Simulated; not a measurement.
This script for an atomisation energy of C2H6BN, SMILES CB1CN1 with the program through its Python package holds a mistake.

Contents of `c2h6bn.xyz`:
```text
10

C    -1.00340    0.88190   -0.80330
B     0.02980   -0.04050   -0.18290
C     0.51250   -0.81080    1.05650
N     1.61150   -0.31690    0.16870
H    -1.55810    0.40260   -1.67230
H    -1.79910    1.21610   -0.04330
H    -0.52870    1.84690   -1.18740
H     0.56110   -0.22200    2.01320
H     0.41880   -1.89950    1.08380
H     1.83870   -1.10890   -0.43000
```

`tae_c2h6bn.py`:
```python
# -*- coding: utf-8 -*-
'''Atomisation energy of C2H6BN at the given geometry.'''

from collections import Counter

import dft as az


def single_point(molecule, charge=0, unpaired=0):
    calc = (
        molecule.calculation()
        .basis(gaussian='pcseg-2')
        .functional('hf')
    )
    if charge:
        calc = calc.charge(charge)
    if unpaired:
        calc = calc.spin('collinear', total=unpaired)
    report = calc.run(threads=1, backend='cpu').report
    if report['published_state_doubts']:
        print('  doubts:', report['published_state_doubts'])
    return report['total_energy']

system = az.Crystal.molecule_from_extxyz('c2h6bn.xyz')

# unpaired electrons of the ground-state atoms
unpaired = {'C': 2, 'B': 1, 'N': 3, 'H': 1}
counts = Counter(site.symbol for site in system.cartesian_sites)
atom_energy = {s: single_point(az.Crystal.molecule().atom(s, (0, 0, 0)), 0, unpaired[s]) for s in counts}
whole = single_point(system, 0, 0)
for s, e in atom_energy.items():
    print(f'{s:2s} x{counts[s]}  {e:14.5f} eV')
print(f'C2H6BN: {whole:.5f} eV')
split = sum(counts[s] * e for s, e in atom_energy.items()) - whole
print(f'atomisation energy (no zero-point term): {96.485332 * split:.1f} kJ/mol, {split / sum(counts.values()):.3f} eV an atom')
```

```console
$ python tae_c2h6bn.py
Traceback (most recent call last):
  File "tae_c2h6bn.py", line 29, in <module>
    atom_energy = {s: single_point(az.Crystal.molecule().atom(s, (0, 0, 0)), 0, unpaired[s]) for s in counts}
                      ~~~~~~~~~~~~^^^^^^^^^^^^^^^^^^^^^^^^^^^^^^^^^^^^^^^^^^^^^^^^^^^^^^^^^^
  File "tae_c2h6bn.py", line 22, in single_point
    return report['total_energy']
           ~~~~~~^^^^^^^^^^^^^^^^
KeyError: 'total_energy'
```

What is wrong, and how is it mended?

The fault: the report has no such key (the free energy stands under free_energy_ev). The correction:

```diff
--- before
+++ after
@@ -21,3 +21,3 @@
         print('  doubts:', report['published_state_doubts'])
-    return report['total_energy']
+    return report['free_energy_ev']
```

With that change:

```console
$ python tae_c2h6bn.py
C  x2     -1025.57193 eV
B  x1      -667.47373 eV
N  x1     -1480.26679 eV
H  x6       -13.60238 eV
C2H6BN: -4308.70292 eV
atomisation energy (no zero-point term): 2721.3 kJ/mol, 2.820 eV an atom
```

Reading the output:
- Total energies depend on the basis set; only differences at equal settings carry meaning.
- The geometry is a force-field or estimated start, not a minimum of this method, and the basis set is short of its limit. All parts are taken at fixed geometry, without zero-point energy.
- Hartree-Fock leaves correlation out, so bond, atomisation and ionisation energies come out well too low.
- Finished in 3.5 s on 1 thread of Arm Neoverse N1, with other jobs on the host, peak memory 0.33 GiB.
